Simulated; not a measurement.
# Al4SiN4: the cost of one run

Program: an electronic-structure code. Level of theory: DFT PBE+D3(BJ), scalar-relativistic, plane waves, PAW. These are calculated values, not measurements.

23 further runs of the same task are left out: 1 that didn't finish, 22 set aside as unsound or not needed. Runs told in other sessions of the task aren't counted.

### Step 1. The starting structure

It takes space group P-6m2 (No. 187, hexagonal). Conventional cell: a = 3.121 Å, b = 3.121 Å, c = 28.000 Å, α = 90.00°, β = 90.00°, γ = 120.00°. Al (site symmetry -6m2) is surrounded by 3 N at 1.80 Å. Around N (site symmetry -6m2) lie 3 Al at 1.80 Å.

As a file:

```cif
data_structure
_symmetry_space_group_name_H-M 'P-6m2'
_symmetry_Int_Tables_number 187
_cell_length_a 3.1211
_cell_length_b 3.1211
_cell_length_c 28.0000
_cell_angle_alpha 90.000
_cell_angle_beta 90.000
_cell_angle_gamma 120.000
_cell_volume 236.21
loop_
_atom_site_label
_atom_site_type_symbol
_atom_site_symmetry_multiplicity
_atom_site_Wyckoff_symbol
_atom_site_fract_x
_atom_site_fract_y
_atom_site_fract_z
_atom_site_occupancy
Al1 Al 1 d 0.33333 0.66667 0.50000 1
N1 N 1 f 0.66667 0.33333 0.50000 1
```

This sheet was relaxed beforehand with the same method; its gap on the mesh is 2.92 eV.

### Step 2. The grid

Atoms count from 1 in the order of the input.

Si is moved along a line over the surface and along the normal, above a rigid substrate.

First coordinate, position of Si9 along the long diagonal of the hexagonal surface cell, from above Al1: 9 values from 0.0 to 4.8 Å, periodic. Second coordinate, height of Si9 above the plane of Al1: 8 values from 1.03 to 4.07 Å.

Nothing else is relaxed. Points are written as (first, second).

### Step 3. Grid point (3.6 Å, 1.03 Å)

A dipole layer in the vacuum cancels the field that periodic copies would set up if the slab's two faces differ.

input.yaml reads:

```yaml
crystal:
  lattice:
    - [6.242170092, 0.0, 0.0]
    - [-3.121085046, 5.4058778744, 0.0]
    - [0.0, 0.0, 17.0]
  atoms:
    - { symbol: Al, position: [0.1666666667, 0.3333333333, 0.2352941176] }
    - { symbol: Al, position: [0.1666666667, 0.8333333333, 0.2352941176] }
    - { symbol: Al, position: [0.6666666667, 0.3333333333, 0.2352941176] }
    - { symbol: Al, position: [0.6666666667, 0.8333333333, 0.2352941176] }
    - { symbol: "N", position: [0.3333333333, 0.1666666667, 0.2352941176] }
    - { symbol: "N", position: [0.3333333333, 0.6666666667, 0.2352941176] }
    - { symbol: "N", position: [0.8333333333, 0.1666666667, 0.2352941176] }
    - { symbol: "N", position: [0.8333333333, 0.6666666667, 0.2352941176] }
    - { symbol: Si, position: [0.5, 0.0, 0.2958823529], spin: 2.0 }
basis:
  ecutwfc: 420
kpoints:
  mp_grid: { grid: [6, 6, 1] }
hamiltonian:
  xc: pbe
  pseudopotentials: { kind: paw, paw: { folder: soft_1 } }
  dispersion: d3bj
scf:
  occupations: { method: gaussian, width: 0.05 }
output:
  forces: true
  eigenvalues: true
  populations: true
magnetization:
  spin_polarized: true
efield:
  axis: 3
  dipole_correction: true
  ramp_width: 0.04
```

On the command line:

```bash
> dft run input.yaml --threads 1 --pin off --max-ram 3072MiB --backend cpu --events-out ev --progress --plain --runs-dir out
```

**Question.** How long does this run take on 1 thread of Arm Neoverse V2, shared host, and how much memory does it need?

About 43 s, with a peak of 0.72 GiB.
